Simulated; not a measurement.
**OsW2: one candidate of a structure search**

The task: take a trial cell of OsW2 to zero force and stress.

Method: DFT PBE, scalar-relativistic, plane waves, PAW.

## 1. The starting structure

Symmetry: P-3m1, No. 164, trigonal system. Conventional cell: a = 2.847 Å, b = 2.847 Å, c = 6.651 Å, α = 90.00°, β = 90.00°, γ = 120.00°. Os (site symmetry -3m) has 6 W at 2.74 Å and 6 Os at 2.85 Å in its first shell of neighbours. Around W (site symmetry 3m) lie 3 Os at 2.74 Å and 9 W at 2.79 to 2.85 Å.

As a file:

```cif
data_structure
_symmetry_space_group_name_H-M 'P 1'
_symmetry_Int_Tables_number 1
_cell_length_a 2.8470
_cell_length_b 2.8470
_cell_length_c 6.6510
_cell_angle_alpha 90.000
_cell_angle_beta 90.000
_cell_angle_gamma 120.000
_cell_volume 46.69
loop_
_atom_site_label
_atom_site_type_symbol
_atom_site_fract_x
_atom_site_fract_y
_atom_site_fract_z
_atom_site_occupancy
Os1 Os 0.00000 0.00000 0.00000 1
W1 W 0.66667 0.33333 0.66983 1
W2 W 0.33333 0.66667 0.33017 1
```

The cell is invented: close-packed layers stacked ABC|A (P-3m1, No. 164). The dimensions are guesses.

## 2. A first look at the guess

input.yaml reads:

```yaml
crystal:
  lattice:
    - [2.84698904, 0.0, 0.0]
    - [-1.42349452, 2.46556483, 0.0]
    - [0.0, 0.0, 6.65095781]
  atoms:
    - { symbol: Os, position: [0.0, 0.0, 0.0] }
    - { symbol: W, position: [0.66666667, 0.33333333, 0.66983062] }
    - { symbol: W, position: [0.33333333, 0.66666667, 0.33016938] }
basis:
  ecutwfc: 420
kpoints:
  mp_grid: { grid: [6, 6, 4] }
hamiltonian:
  xc: pbe
scf:
  occupations: { method: gaussian, width: 0.1 }
  lower_state_search: "off"
output:
  forces: true
  stress: true
  eigenvalues: true
```

On the command line:

```console
> dft run input.yaml --threads 1 --pin off --max-ram 2560MiB --backend cpu --events-out ev --progress --plain --runs-dir out
```

Log (excerpt; [...] marks lines left out):

```text
Warning: RAYON_NUM_THREADS=1 ignored (pool sized by the plan → 1); use --threads N
[...]
Pseudopotentials: kind: paw
Pseudopotential: Os, paw, valence charge 16, recommended cutoff 420 eV (normal), Os.paw
Pseudopotential: W, paw, valence charge 14, recommended cutoff 420 eV (normal), W.paw
Functional definition: PBE
[...]
Crystal: 3 atoms, lattice volume = 46.686 Å³
Basis set: ecut = 420 eV, 923 PW (Γ), exchange–correlation on 40×40×90 points (8 copies of the dense FFT grid, shifted against one another)
Bands: 27, of which v1, the nominal top of the filled ones, is band 22 counted from 1 (21 counted from 0)
Symmetry: 12 space group operations
Space group: P-3m1 (ITA 164), of the structure as read, at distance tolerance 3.6e-5 Å
[...]
SCF iter   6: F=-32153.169296 eV  HF=-32153.169296 eV  |F-HF|=3.25e-9  |Δ(HF+E_count)|=   1.62e-8  Δρ=4.85e-6  dr2=9.05e-9  ethr=2.27e-10  ⟨swp⟩=5.9  Hψ=2489  notcnv=0
[...]
SCF converged after 6 iterations
Free energy (F): -32153.169296 eV
[...]
E sigma→0 (E₀):  -32153.158741 eV
Entropy (-TS):   -0.021110 eV (-7.037 meV/atom)
Fermi energy:    22.745848 eV
[...]
--- Forces (eV/Å), atoms counted from 1 ---
  atom   1  Os     0.00000000    -0.00000000     0.00000000
  atom   2  W      0.00000000    -0.00000000     1.24122722
  atom   3  W      0.00000000     0.00000000    -1.24122722
[...]
--- Stress (GPa, compression-positive) ---
       -3.631720      -0.000000       0.000000
       -0.000000      -3.631720       0.000000
        0.000000       0.000000      20.650266
  P = ⅓ Tr σ = 4.4623 GPa (44.623 kbar)
--- Band table (eV; the first three rows and the last of 24) ---
[...]
```

Wall time 3.7 s (1 thread of Intel Xeon at 2.50GHz (Skylake/Cascade Lake), shared host); peak memory 0.34 GiB.

From the probe: pressure 4.5 GPa, largest force 1.24 eV/Å, gap on this mesh none (metal). A guess like this is first relaxed loosely on the coarse mesh.

## 3. Rough relaxation on the coarse mesh

input.yaml, as its differences from that of step 2:

```diff
@@ -22 +22,6 @@
   eigenvalues: true
+relax:
+  adjacent_minimum: "off"
+  f_tol: 0.04
+  max_steps: 70
+  cell: { stress_tol: 0.4 }
```

On the command line:

```console
> dft run input.yaml --threads 1 --pin off --max-ram 2560MiB --backend cpu --events-out ev --progress --plain --runs-dir out
```

Log:

```text
Warning: RAYON_NUM_THREADS=1 ignored (pool sized by the plan → 1); use --threads N
Engine: dft, x86_64-unknown-linux-gnu
Pseudopotentials: kind: paw
Pseudopotential: Os, paw, valence charge 16, recommended cutoff 420 eV (normal), Os.paw
Pseudopotential: W, paw, valence charge 14, recommended cutoff 420 eV (normal), W.paw
Functional definition: PBE
  parameter kappa = 0.804
  parameter beta = 0.06672455060314922
  exchange = pbe_x(kappa = kappa, mu = beta*pi^2/3)
  correlation = pbe_c(beta = beta)
Crystal: 3 atoms, lattice volume = 46.686 Å³
Basis set: ecut = 420 eV, 923 PW (Γ), exchange–correlation on 40×40×90 points (8 copies of the dense FFT grid, shifted against one another)
Bands: 27, of which v1, the nominal top of the filled ones, is band 22 counted from 1 (21 counted from 0)
Symmetry: 12 space group operations
Space group: P-3m1 (ITA 164), of the structure as read, at distance tolerance 3.6e-5 Å
k-points: 24 of 144
Non-local potential: Os, projectors of the file, l = 0: 3, l = 1: 2, l = 2: 2, l = 3: 1
Non-local potential: W, projectors of the file, l = 0: 3, l = 1: 2, l = 2: 2, l = 3: 1
PAW form: soft (Blöchl's): semilocal exchange-correlation on the pseudo side does not see the compensation charge
PAW one-centre angular grid: Os, 590 points (default); XC on 64 Gauss nodes
PAW one-centre angular grid: W, 590 points (default); XC on 64 Gauss nodes
Initial density: superposition of atomic densities (neutral atoms: chi_scale 0, normalization atom), corrected by the library's trained network
Initial wavefunctions: pseudopotential atomic-orbital guess
Functional: x = pbe(κ = 0.804, μ = 0.2195149727645171), c = pbe(β = 0.06672455060314922)
SCF iter   1: F=—  HF=-32153.169885 eV  |F-HF|=—  |Δ(HF+E_count)|=         —  Δρ=7.32e-3  dr2=1.33e-2  ethr=1.77e-3  ⟨swp⟩=4.9  Hψ=2279  notcnv=0
preconditioner: auto → Kerker (q_TF=auto, 2.701 Å⁻¹)  [metal: Δε(μ)=0.044 eV  Ē_g=5.306 eV  σ=0.100 eV  W_gap=0.24  n_scr=10 (ndim 8)  ℏωp=24.3 eV  f_vac=0.000  D(μ)=4.21/eV (n_scr^D=50)]
SCF iter   2: F=—  HF=-32153.170155 eV  |F-HF|=—  |Δ(HF+E_count)|=   2.69e-4  Δρ=4.27e-3  dr2=5.55e-3  ethr=3.02e-5  ⟨swp⟩=2.0  Hψ=966  notcnv=0
SCF iter   3: F=—  HF=-32153.169329 eV  |F-HF|=—  |Δ(HF+E_count)|=   8.26e-4  Δρ=4.42e-4  dr2=1.39e-4  ethr=1.26e-5  ⟨swp⟩=2.0  Hψ=861  notcnv=0
SCF iter   4: F=—  HF=-32153.169319 eV  |F-HF|=—  |Δ(HF+E_count)|=   1.05e-5  Δρ=8.66e-5  dr2=2.97e-6  ethr=3.17e-7  ⟨swp⟩=2.1  Hψ=876  notcnv=0
SCF iter   5: F=—  HF=-32153.169296 eV  |F-HF|=—  |Δ(HF+E_count)|=   2.25e-5  Δρ=2.86e-5  dr2=2.35e-7  ethr=6.75e-9  ⟨swp⟩=2.5  Hψ=1036  notcnv=0
SCF iter   6: F=-32153.169296 eV  HF=-32153.169296 eV  |F-HF|=3.29e-9  |Δ(HF+E_count)|=   1.61e-8  Δρ=4.85e-6  dr2=9.10e-9  ethr=2.27e-10  ⟨swp⟩=5.9  Hψ=2485  notcnv=0
SCF 1 converged in 6 iterations: F = -32153.169296 eV  dr2 = 9.10e-9
relax step   1: F+E_penalty+E_count = -32153.16929606 eV  Δ(F+E_penalty+E_count) = +0.000e0 eV  max|allowed force component| = 1.241e0 eV/Å  Δτ_max = 0.0000 Å  P = +4.462 GPa  Ω = 46.686 Å³  (6 SCF iters, dr2 threshold 1.00e-7 eV, accepted)
Crystal: 3 atoms, lattice volume = 47.823 Å³
Basis set: ecut = 420 eV, 947 PW (Γ), exchange–correlation on 40×40×90 points (8 copies of the dense FFT grid, shifted against one another)
Initial density: handed on by an earlier stage of this run
Initial wavefunctions: those handed on with the density
iter 1 solved again at ethr=1.05e-3 eV; its pass at ethr=3.10e-3 eV (dr2=4.62e-1 eV) is discarded
SCF iter   1: F=—  HF=-32153.411575 eV  |F-HF|=—  |Δ(HF+E_count)|=         —  Δρ=1.85e-2  dr2=4.60e-1  ethr=1.05e-3  ⟨swp⟩=1.0  Hψ=3713  notcnv=0
preconditioner: auto → none  [insulator: Δε(μ)=0.106 eV  Ē_g=5.275 eV  σ=0.100 eV  W_gap=0.53  n_scr=10 (ndim 8)  ℏωp=24.0 eV  f_vac=0.000  D(μ)=2.68/eV (n_scr^D=36)  ε∞_Penn≈21.7]
SCF iter   2: F=—  HF=-32153.366624 eV  |F-HF|=—  |Δ(HF+E_count)|=   4.50e-2  Δρ=8.10e-3  dr2=3.30e-2  ethr=1.05e-3  ⟨swp⟩=2.1  Hψ=935  notcnv=0
SCF iter   3: F=—  HF=-32153.360263 eV  |F-HF|=—  |Δ(HF+E_count)|=   6.36e-3  Δρ=3.76e-3  dr2=2.39e-2  ethr=7.50e-5  ⟨swp⟩=2.0  Hψ=1099  notcnv=0  defer=6
SCF iter   4: F=—  HF=-32153.358193 eV  |F-HF|=—  |Δ(HF+E_count)|=   2.07e-3  Δρ=1.10e-3  dr2=2.78e-4  ethr=5.43e-5  ⟨swp⟩=1.7  Hψ=739  notcnv=0  defer=6
SCF iter   5: F=—  HF=-32153.358183 eV  |F-HF|=—  |Δ(HF+E_count)|=   9.24e-6  Δρ=1.98e-4  dr2=7.51e-6  ethr=6.33e-7  ⟨swp⟩=2.0  Hψ=878  notcnv=0  defer=6
SCF iter   6: F=-32153.358184 eV  HF=-32153.358184 eV  |F-HF|=3.81e-8  |Δ(HF+E_count)|=   7.21e-7  Δρ=3.15e-5  dr2=2.17e-7  ethr=6.82e-10  ⟨swp⟩=5.9  Hψ=3110  notcnv=0
SCF 2 converged in 6 iterations: F = -32153.358184 eV  dr2 = 2.17e-7
relax step   2: F+E_penalty+E_count = -32153.35818400 eV  Δ(F+E_penalty+E_count) = -1.889e-1 eV  max|allowed force component| = 1.251e0 eV/Å  Δτ_max = 0.0888 Å  P = -2.874 GPa  Ω = 47.823 Å³  energy of the carried Pulay correction = -5.125e-4 eV  (6 SCF iters, dr2 threshold 3.00e-7 eV, accepted)
Crystal: 3 atoms, lattice volume = 48.373 Å³
Basis set: ecut = 420 eV, 971 PW (Γ), exchange–correlation on 40×40×90 points (8 copies of the dense FFT grid, shifted against one another)
iter 1 solved again at ethr=1.22e-4 eV; its pass at ethr=3.10e-3 eV (dr2=5.39e-2 eV) is discarded
SCF iter   1: F=—  HF=-32153.420318 eV  |F-HF|=—  |Δ(HF+E_count)|=         —  Δρ=6.86e-3  dr2=5.39e-2  ethr=1.22e-4  ⟨swp⟩=1.0  Hψ=3343  notcnv=0
preconditioner: auto → Kerker (q_TF=auto, 2.686 Å⁻¹)  [metal: Δε(μ)=0.080 eV  Ē_g=5.154 eV  σ=0.100 eV  W_gap=0.40  n_scr=12 (ndim 8)  ℏωp=23.9 eV  f_vac=0.000  D(μ)=1.83/eV (n_scr^D=10)]
SCF iter   2: F=—  HF=-32153.416559 eV  |F-HF|=—  |Δ(HF+E_count)|=   3.76e-3  Δρ=4.03e-3  dr2=2.23e-2  ethr=1.22e-4  ⟨swp⟩=1.0  Hψ=648  notcnv=0
SCF iter   3: F=—  HF=-32153.413808 eV  |F-HF|=—  |Δ(HF+E_count)|=   2.75e-3  Δρ=5.43e-4  dr2=3.80e-4  ethr=5.07e-5  ⟨swp⟩=2.1  Hψ=779  notcnv=0
SCF iter   4: F=—  HF=-32153.413753 eV  |F-HF|=—  |Δ(HF+E_count)|=   5.52e-5  Δρ=1.18e-4  dr2=1.13e-5  ethr=8.64e-7  ⟨swp⟩=2.0  Hψ=859  notcnv=0
SCF iter   5: F=—  HF=-32153.413724 eV  |F-HF|=—  |Δ(HF+E_count)|=   2.86e-5  Δρ=2.65e-5  dr2=5.52e-7  ethr=2.56e-8  ⟨swp⟩=2.3  Hψ=884  notcnv=0
SCF iter   6: F=-32153.413724 eV  HF=-32153.413724 eV  |F-HF|=1.54e-9  |Δ(HF+E_count)|=   6.85e-8  Δρ=4.15e-6  dr2=6.45e-9  ethr=6.82e-10  ⟨swp⟩=5.5  Hψ=2524  notcnv=0
SCF 3 converged in 6 iterations: F = -32153.413724 eV  dr2 = 6.45e-9
relax step   3: F+E_penalty+E_count = -32153.41372389 eV  Δ(F+E_penalty+E_count) = -5.554e-2 eV  max|allowed force component| = 9.844e-2 eV/Å  Δτ_max = 0.0453 Å  P = -7.662 GPa  Ω = 48.373 Å³  energy of the carried Pulay correction = -7.557e-4 eV  (6 SCF iters, dr2 threshold 3.00e-7 eV, accepted)
Crystal: 3 atoms, lattice volume = 47.422 Å³
Basis set: ecut = 420 eV, 935 PW (Γ), exchange–correlation on 40×40×90 points (8 copies of the dense FFT grid, shifted against one another)
iter 1 solved again at ethr=2.09e-5 eV; its pass at ethr=3.10e-3 eV (dr2=9.19e-3 eV) is discarded
SCF iter   1: F=—  HF=-32153.451475 eV  |F-HF|=—  |Δ(HF+E_count)|=         —  Δρ=2.47e-3  dr2=8.35e-3  ethr=2.09e-5  ⟨swp⟩=1.3  Hψ=3211  notcnv=0
preconditioner: auto → Kerker (q_TF=auto, 2.694 Å⁻¹)  [metal: Δε(μ)=0.083 eV  Ē_g=5.277 eV  σ=0.100 eV  W_gap=0.42  n_scr=12 (ndim 8)  ℏωp=24.1 eV  f_vac=0.000  D(μ)=1.77/eV (n_scr^D=4)]
SCF iter   2: F=—  HF=-32153.450875 eV  |F-HF|=—  |Δ(HF+E_count)|=   6.01e-4  Δρ=1.34e-3  dr2=2.75e-3  ethr=1.90e-5  ⟨swp⟩=1.0  Hψ=648  notcnv=0
SCF iter   3: F=—  HF=-32153.450565 eV  |F-HF|=—  |Δ(HF+E_count)|=   3.09e-4  Δρ=1.91e-4  dr2=5.93e-5  ethr=6.25e-6  ⟨swp⟩=1.5  Hψ=671  notcnv=0
SCF iter   4: F=—  HF=-32153.450527 eV  |F-HF|=—  |Δ(HF+E_count)|=   3.81e-5  Δρ=4.21e-5  dr2=2.45e-6  ethr=1.35e-7  ⟨swp⟩=2.1  Hψ=852  notcnv=0
iter 5 did not close the SCF: its close was put off for the readings that it lacked (scf_convergence_deferred on its scf_iter line)
SCF iter   5: F=-32153.450527 eV  HF=-32153.450527 eV  |F-HF|=1.98e-8  |Δ(HF+E_count)|=   3.21e-7  Δρ=8.35e-6  dr2=3.67e-8  ethr=5.57e-9  ⟨swp⟩=2.0  Hψ=791  notcnv=0
SCF iter   6: F=-32153.450527 eV  HF=-32153.450527 eV  |F-HF|=3.88e-9  |Δ(HF+E_count)|=   9.48e-9  Δρ=1.93e-6  dr2=4.85e-9  ethr=8.34e-11  ⟨swp⟩=2.4  Hψ=2041  notcnv=0
the search or the solves at the SCF's close seem to have found levels that the self-consistency loop had missed (the run counts 1). By its estimate they hold under 1e-12 electrons; where the run keeps them, the occupations were computed again with them
SCF 4 converged in 6 iterations: F = -32153.450527 eV  dr2 = 4.85e-9
relax step   4: F+E_penalty+E_count = -32153.45052687 eV  Δ(F+E_penalty+E_count) = -3.680e-2 eV  max|allowed force component| = 2.102e-2 eV/Å  Δτ_max = 0.0002 Å  P = -1.861 GPa  Ω = 47.422 Å³  energy of the carried Pulay correction = -3.329e-4 eV  (6 SCF iters, dr2 threshold 3.00e-7 eV, accepted)
Crystal: 3 atoms, lattice volume = 47.115 Å³
iter 1 solved again at ethr=8.63e-7 eV; its pass at ethr=3.10e-3 eV (dr2=3.80e-4 eV) is discarded
SCF iter   1: F=—  HF=-32153.452376 eV  |F-HF|=—  |Δ(HF+E_count)|=         —  Δρ=5.01e-4  dr2=3.52e-4  ethr=8.63e-7  ⟨swp⟩=2.1  Hψ=3128  notcnv=0
preconditioner: auto → Kerker (q_TF=auto, 2.697 Å⁻¹)  [metal: Δε(μ)=0.085 eV  Ē_g=5.319 eV  σ=0.100 eV  W_gap=0.43  n_scr=12 (ndim 8)  ℏωp=24.2 eV  f_vac=0.000  D(μ)=1.82/eV (n_scr^D=10)]
SCF iter   2: F=—  HF=-32153.452361 eV  |F-HF|=—  |Δ(HF+E_count)|=   1.45e-5  Δρ=2.65e-4  dr2=1.08e-4  ethr=8.00e-7  ⟨swp⟩=1.0  Hψ=649  notcnv=0
SCF iter   3: F=—  HF=-32153.452327 eV  |F-HF|=—  |Δ(HF+E_count)|=   3.49e-5  Δρ=3.63e-5  dr2=2.84e-6  ethr=2.46e-7  ⟨swp⟩=1.2  Hψ=652  notcnv=0
iter 4 did not close the SCF: its close was put off for the readings that it lacked (scf_convergence_deferred on its scf_iter line)
SCF iter   4: F=-32153.452326 eV  HF=-32153.452326 eV  |F-HF|=7.63e-8  |Δ(HF+E_count)|=   4.39e-7  Δρ=8.72e-6  dr2=9.39e-8  ethr=6.45e-9  ⟨swp⟩=1.3  Hψ=656  notcnv=0
iter 5 did not close the SCF: its close was put off for the readings that it lacked (scf_convergence_deferred on its scf_iter line)
SCF iter   5: F=-32153.452326 eV  HF=-32153.452326 eV  |F-HF|=2.19e-9  |Δ(HF+E_count)|=   1.72e-8  Δρ=2.64e-6  dr2=3.64e-9  ethr=2.13e-10  ⟨swp⟩=2.2  Hψ=868  notcnv=0
SCF iter   6: F=-32153.452326 eV  HF=-32153.452326 eV  |F-HF|=1.60e-10  |Δ(HF+E_count)|=  7.79e-10  Δρ=5.28e-7  dr2=2.21e-10  ethr=8.28e-12  ⟨swp⟩=1.4  Hψ=1655  notcnv=0
SCF 5 converged in 6 iterations: F = -32153.452326 eV  dr2 = 2.21e-10
relax step   5: F+E_penalty+E_count = -32153.45232607 eV  Δ(F+E_penalty+E_count) = -1.799e-3 eV  max|allowed force component| = 1.078e-2 eV/Å  Δτ_max = 0.0011 Å  P = +0.176 GPa  Ω = 47.115 Å³  energy of the carried Pulay correction = -1.949e-4 eV  (6 SCF iters, dr2 threshold 3.00e-7 eV, accepted)
Basis set: ecut = 420 eV, 923 PW (Γ), exchange–correlation on 40×40×96 points (8 copies of the dense FFT grid, shifted against one another)
Initial wavefunctions: pseudopotential atomic-orbital guess (no wavefunctions were taken with the density)
iter 1 solved again at ethr=3.37e-8 eV; its pass at ethr=3.10e-3 eV (dr2=1.48e-5 eV) is discarded
SCF iter   1: F=—  HF=-32153.452422 eV  |F-HF|=—  |Δ(HF+E_count)|=         —  Δρ=3.18e-4  dr2=2.04e-6  ethr=3.37e-8  ⟨swp⟩=4.1  Hψ=4039  notcnv=0
preconditioner: auto → Kerker (q_TF=auto, 2.697 Å⁻¹)  [metal: Δε(μ)=0.085 eV  Ē_g=5.320 eV  σ=0.100 eV  W_gap=0.43  n_scr=12 (ndim 8)  ℏωp=24.2 eV  f_vac=0.000  D(μ)=1.84/eV (n_scr^D=10)]
SCF iter   2: F=—  HF=-32153.452480 eV  |F-HF|=—  |Δ(HF+E_count)|=   5.79e-5  Δρ=1.63e-4  dr2=5.45e-7  ethr=4.64e-9  ⟨swp⟩=1.0  Hψ=649  notcnv=0
iter 3 did not close the SCF: its close was put off for the readings that it lacked (scf_convergence_deferred on its scf_iter line)
SCF iter   3: F=-32153.452495 eV  HF=-32153.452495 eV  |F-HF|=4.69e-10  |Δ(HF+E_count)|=   1.51e-5  Δρ=3.62e-6  dr2=1.63e-9  ethr=1.24e-9  ⟨swp⟩=2.4  Hψ=1122  notcnv=0
iter 4 did not close the SCF: its close was put off for the readings that it lacked (scf_convergence_deferred on its scf_iter line)
SCF iter   4: F=-32153.452495 eV  HF=-32153.452495 eV  |F-HF|=5.46e-11  |Δ(HF+E_count)|=  5.35e-10  Δρ=5.54e-7  dr2=5.27e-11  ethr=3.71e-12  ⟨swp⟩=2.2  Hψ=977  notcnv=0
iter 5 did not close the SCF: its close was put off for the readings that it lacked (scf_convergence_deferred on its scf_iter line)
SCF iter   5: F=-32153.452495 eV  HF=-32153.452495 eV  |F-HF|=0.00e0  |Δ(HF+E_count)|=  6.18e-11  Δρ=6.28e-8  dr2=2.57e-12  ethr=1.00e-12  ⟨swp⟩=1.0  Hψ=648  notcnv=0
iter 6 did not close the SCF: its close was put off for the readings that it lacked (scf_convergence_deferred on its scf_iter line)
SCF iter   6: F=-32153.452495 eV  HF=-32153.452495 eV  |F-HF|=1.09e-11  |Δ(HF+E_count)|=    0.00e0  Δρ=1.22e-8  dr2=1.98e-13  ethr=1.00e-12  ⟨swp⟩=1.0  Hψ=648  notcnv=0
SCF iter   7: F=-32153.452495 eV  HF=-32153.452495 eV  |F-HF|=1.09e-11  |Δ(HF+E_count)|=  3.64e-12  Δρ=2.98e-9  dr2=8.82e-15  ethr=1.00e-12  ⟨swp⟩=1.0  Hψ=1392  notcnv=0
SCF 6 converged in 7 iterations: F = -32153.452495 eV  dr2 = 8.82e-15
relax step   6: F+E_penalty+E_count = -32153.45249493 eV  Δ(F+E_penalty+E_count) = -1.689e-4 eV  max|allowed force component| = 1.075e-2 eV/Å  Δτ_max = 0.0000 Å  P = +0.180 GPa  Ω = 47.115 Å³  stress off target by 2.21e-1 GPa  SCF on the basis re-selected at this cell (its energy is not comparable with the rows above)  (7 SCF iters)
basis re-selected at this cell: Δ(F+E_penalty+E_count) = -1.689e-4 eV, ΔP = +0.004 GPa vs the last step (what re-selecting the basis moved, of the pressure what is left beyond the Pulay correction that the steps carried, after the strain that the cell walked since its last selection, with what the two solves' SCF thresholds leave and, on support functions, any second-order correction that the steps lacked; it is no measure of the basis error at this ecutwfc). The dense FFT grid was sized anew with the basis: this SCF ran on 20×20×48 points, the steps before it on 20×20×45, so part of this shift can come from that change (see relax.cell in the input reference). This SCF's stress stands 2.21e-1 GPa from its target on what of the cell is left free (relax.cell.stress_tol is 4.00e-1 GPa) and its largest allowed force component is 1.08e-2 eV/Å (relax.f_tol is 4.00e-2 eV/Å): within both
SCF converged after 7 iterations
Free energy (F): -32153.452495 eV
Harris-Foulkes:  -32153.452495 eV  (|F-HF|=1.09e-11)
Internal energy: -32153.443319 eV  (E = F + TS)
E sigma→0 (E₀):  -32153.447907 eV
Entropy (-TS):   -0.009176 eV (-3.059 meV/atom)
Fermi energy:    22.519054 eV
--- Per-component energies (eV) ---
  E_band       = -268.270673
  E_kinetic    = 1460.032625
  E_local      = -2179.995939  (includes V_loc(G=0)·N_el)
  E_nonlocal   = -1.101848
  E_hartree    = 836.201301
  E_xc         = -799.830622
  E_vxc        = -760.632870  (∫ρ·V_xc dr)
  E_paw        = -26136.439299  (= ΣΔE_a)
  E_vpaw       = -458.975056  (= ΣTr[D̂ρ^β])
  E_aug_tail   = -0.000188  (compensation charges beyond the density's cutoff)
  E_ewald      = -5332.309349
  E_smearing   = -0.009176  (= −TS)
  E_closure    = 0.000000  (closes the sum)
  Σ components = -32153.452495   (vs F -32153.452495, Δ=0.00e0)
--- Forces (eV/Å), atoms counted from 1 ---
  atom   1  Os     0.00000000     0.00000000     0.00000000
  atom   2  W     -0.00000000     0.00000000    -0.01075326
  atom   3  W      0.00000000    -0.00000000     0.01075326
  max |Σ_I F_I| component: 1.73e-18 eV/Å
--- Stress (GPa, compression-positive) ---
        0.220747       0.000000       0.000000
       -0.000000       0.220747       0.000000
        0.000000       0.000000       0.097592
  P = ⅓ Tr σ = 0.1797 GPa (1.797 kbar)
--- Band table (eV; the first three rows and the last of 24) ---
  k-point 0: bands = ["-63.6696", "-51.2085", "-51.1749", "-22.9767", "-22.8544", "-22.8544", "-15.7765", "-15.3082", "-14.8716", "-14.8716", "-14.8264", "-14.8264", "12.9241", "15.6533", "16.1499", "20.0682", "20.0682", "20.2045", "20.9051", "21.0702", "21.4594", "21.4594", "22.1137", "22.1137", "23.7028", "23.7028", "25.6246"]
  k-point 1: bands = ["-63.6696", "-51.2086", "-51.1748", "-22.9770", "-22.8544", "-22.8544", "-15.7616", "-15.3235", "-14.8713", "-14.8713", "-14.8267", "-14.8267", "13.1934", "15.1344", "16.1768", "20.0245", "20.0666", "20.0666", "20.6991", "21.4872", "21.4872", "21.9269", "22.2162", "22.2162", "23.5023", "23.5023", "25.2289"]
  k-point 2: bands = ["-63.6696", "-51.2087", "-51.1747", "-22.9772", "-22.8544", "-22.8544", "-15.7455", "-15.3399", "-14.8709", "-14.8709", "-14.8271", "-14.8271", "13.6895", "14.4326", "16.1767", "20.0645", "20.0645", "20.0956", "20.4606", "21.5248", "21.5248", "22.3367", "22.3367", "22.5843", "23.2799", "23.2799", "25.0377"]
  k-point 23: bands = ["-63.6175", "-51.0811", "-51.0811", "-23.2956", "-23.2956", "-22.8674", "-15.6752", "-15.6667", "-15.6667", "-15.5762", "-15.3206", "-15.3206", "18.2693", "18.2693", "18.4939", "18.6045", "18.6045", "19.3859", "20.4091", "20.4091", "20.8976", "22.9128", "22.9128", "23.3048", "25.1848", "26.6918", "26.6918"]
--- Relaxed structure (5 steps of the walk, 5 accepted, 1 SCFs on fresh bases) ---
  F+E_penalty+E_count = -32153.45249493 eV   max|allowed force component| = 1.075e-2 eV/Å   (the final SCF, on the basis selected at the relaxed cell)
  cell:  # Å, volume = 47.1152 Å³
    - [2.7810202717965176, 0.0, 0.0]
    - [-1.3905101358982588, 2.4084342038152884, -3.5166583113393786e-34]
    - [0.0, -9.486323686316836e-34, 7.034317795071194]
  atoms:
    - { symbol: Os, position: [1.7145667404016912e-35, 4.556599444829881e-35, 6.95528283507708e-19] }
    - { symbol: W, position: [0.6666666666666665, 0.33333333333333326, 0.6761842575961078] }
    - { symbol: W, position: [0.33333333333333326, 0.6666666666666665, 0.32381574240389205] }
```

It took 26 s on 1 thread of Intel Xeon at 2.50GHz (Skylake/Cascade Lake), shared host; peak memory 0.36 GiB.

The steps of the relaxation:

| step | E - E(step 1) (eV/cell) | largest force component (eV/Å) | pressure (GPa) | volume (Å³) |
| --- | --- | --- | --- | --- |
| 1 | 0.0000 | 1.2412 | 4.46 | 46.69 |
| 2 | -0.1889 | 1.2505 | -2.87 | 47.82 |
| 3 | -0.2444 | 0.0984 | -7.66 | 48.37 |
| 4 | -0.2812 | 0.0210 | -1.86 | 47.42 |
| 5 | -0.2830 | 0.0108 | 0.18 | 47.12 |
| 6 | -0.2832 | 0.0108 | 0.18 | 47.12 |

Step 1 is the start. Step 6 repeats the geometry before it on a plane-wave basis chosen anew for that cell, so its energy need not be comparable with the rows above.

|  | before | after | change |
| --- | --- | --- | --- |
| a (Å) | 2.847 | 2.781 | -2.3 % |
| b (Å) | 2.847 | 2.781 | -2.3 % |
| c (Å) | 6.651 | 7.034 | +5.8 % |
| volume (Å³/atom) | 15.56 | 15.71 | +0.9 % |
| shortest distance (Å) | 2.743 | 2.781 | +1.4 % |
| space group (0.01 Å) | P-3m1 | P-3m1 | same |

The run keeps the 12 symmetry operations of the start, so it could not have lowered the symmetry.

(Part 1 of 4 ends here.)
